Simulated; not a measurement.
# ClH4NSn: ladder of basis sets in Python

How does the energy of ClH4NSn converge with the basis? Aim: a ladder of basis sets, for ClH4NSn, run from a script.

Program: the Python package of the program. The levels of theory stand in the script. These are calculated values, not measurements.

## (1) The system

Bond lengths: N1–Sn2 2.010 Å, Sn2–Cl3 2.342 Å, N1–H4 1.098 Å, N1–H5 1.042 Å, Sn2–H6 1.759 Å, Sn2–H7 1.774 Å. Angles: N1–Sn2–Cl3 107.6°, N1–Sn2–H6 110.5°, N1–Sn2–H7 110.1°, Cl3–Sn2–H6 110.3°, Cl3–Sn2–H7 109.6°, H6–Sn2–H7 108.8°, Sn2–N1–H4 104.2°, Sn2–N1–H5 111.0°, H4–N1–H5 103.6°.

Input file clh4nsn.xyz:

```xyz
7

N    -1.15070   -0.00690   -0.67970
Sn    0.46970   -0.01180    0.50960
Cl    0.96960   -2.24290    1.01450
H    -1.27740    1.04810   -0.95740
H    -0.94860   -0.47610   -1.58780
H     0.15450    0.89090    1.98620
H     1.84410    0.73070   -0.33110
```

## (2) Script

File clh4nsn_basis.py:

```python
'''Basis-set convergence for ClH4NSn.'''

import dft as az

mol = az.Crystal.molecule_from_extxyz('clh4nsn.xyz')

setup = mol.calculation()
setup = setup.functional('hf')
setup = setup.scf(lower_state_search='off')

energies = {}
for basis in ['def2-SVP', 'def2-SVPD', 'def2-TZVP', 'def2-TZVPP']:
    rep = setup.basis(gaussian=basis).run().report
    size = rep['n_frozen'] + rep['n_occupied'][0] + rep['n_virtual'][0]
    energies[basis] = (rep['reference_energy_ev'] / 27.211386246, rep['free_energy_ev'] / 27.211386246)
    print(f'{basis:14s} {size:4d} orbitals  reference {energies[basis][0]:14.6f} Ha  total {energies[basis][1]:14.6f} Ha')

last = energies['def2-TZVPP'][1]
for basis, (_, total) in energies.items():
    print(f'{basis:14s} lies {27.211386 * (total - last):9.4f} eV above def2-TZVPP')
```

## (3) The calls as engine input

The engine receives this input (first run):

```yaml
crystal:
  periodic: [false, false, false]
  atoms:
    - { symbol: "N", position_ang: [-1.1507, -0.0069, -0.6797] }
    - { symbol: Sn, position_ang: [0.4697, -0.0118, 0.5096] }
    - { symbol: Cl, position_ang: [0.9696, -2.2429, 1.0145] }
    - { symbol: H, position_ang: [-1.2774, 1.0481, -0.9574] }
    - { symbol: H, position_ang: [-0.9486, -0.4761, -1.5878] }
    - { symbol: H, position_ang: [0.1545, 0.8909, 1.9862] }
    - { symbol: H, position_ang: [1.8441, 0.7307, -0.3311] }
basis:
  gaussian:
    orbitals: def2-SVP
hamiltonian:
  xc: hf
scf:
  lower_state_search: "off"
```

## (4) The run

Run with:

```console
> python clh4nsn_basis.py
```

What it wrote:

```text
def2-SVP         78 orbitals  reference    -729.452173 Ha  total    -729.452173 Ha
def2-SVPD       111 orbitals  reference    -729.468040 Ha  total    -729.468040 Ha
def2-TZVP       142 orbitals  reference    -729.692504 Ha  total    -729.692504 Ha
def2-TZVPP      179 orbitals  reference    -729.694789 Ha  total    -729.694789 Ha
def2-SVP       lies    6.6019 eV above def2-TZVPP
def2-SVPD      lies    6.1701 eV above def2-TZVPP
def2-TZVP      lies    0.0622 eV above def2-TZVPP
def2-TZVPP     lies    0.0000 eV above def2-TZVPP
```

Wall time 4.8 s (1 thread of Arm Neoverse V2, shared host); peak memory 0.35 GiB.

## (5) Inputs of later runs

The engine's inputs for the other runs:

Run 2, against run 1:

```diff
@@ -13 +13 @@
-    orbitals: def2-SVP
+    orbitals: def2-SVPD
```

Run 3, against run 1:

```diff
@@ -13 +13 @@
-    orbitals: def2-SVP
+    orbitals: def2-TZVP
```

Run 4, against run 1:

```diff
@@ -13 +13 @@
-    orbitals: def2-SVP
+    orbitals: def2-TZVPP
```

## (6) What each run gave

From the records of these 4 runs:

| run | basis | energy (eV) | SCF cycles | CPU time (s) |
| --- | --- | --- | --- | --- |
| 1 | def2-SVP | -19849.4048 | 11 | 0.59 |
| 2 | def2-SVPD | -19849.8366 | 13 | 0.87 |
| 3 | def2-TZVP | -19855.9446 | 13 | 1.2 |
| 4 | def2-TZVPP | -19856.0067 | 13 | 1.7 |

## (7) What came out

| quantity | value |
| --- | --- |
| runs compared | 4 |
| change of the total from set to set | -0.432, -6.108, -0.062 eV |

Against def2-SVP: def2-SVPD -15.9 mHa, def2-TZVP -240.3 mHa and def2-TZVPP -242.6 mHa. The last step alone is -2.28 mHa (these two sets differ little on atoms other than hydrogen). From the first set to the last the time grows from 0.6 to 1.7 s. Caveats:
- The geometry is a force-field or estimated start, not a minimum of this method, and the last set is no limit. Much of the fall in a total is atomic energy, which cancels in bond and reaction energies.
- def2 sets replace the cores of elements past krypton by effective core potentials.
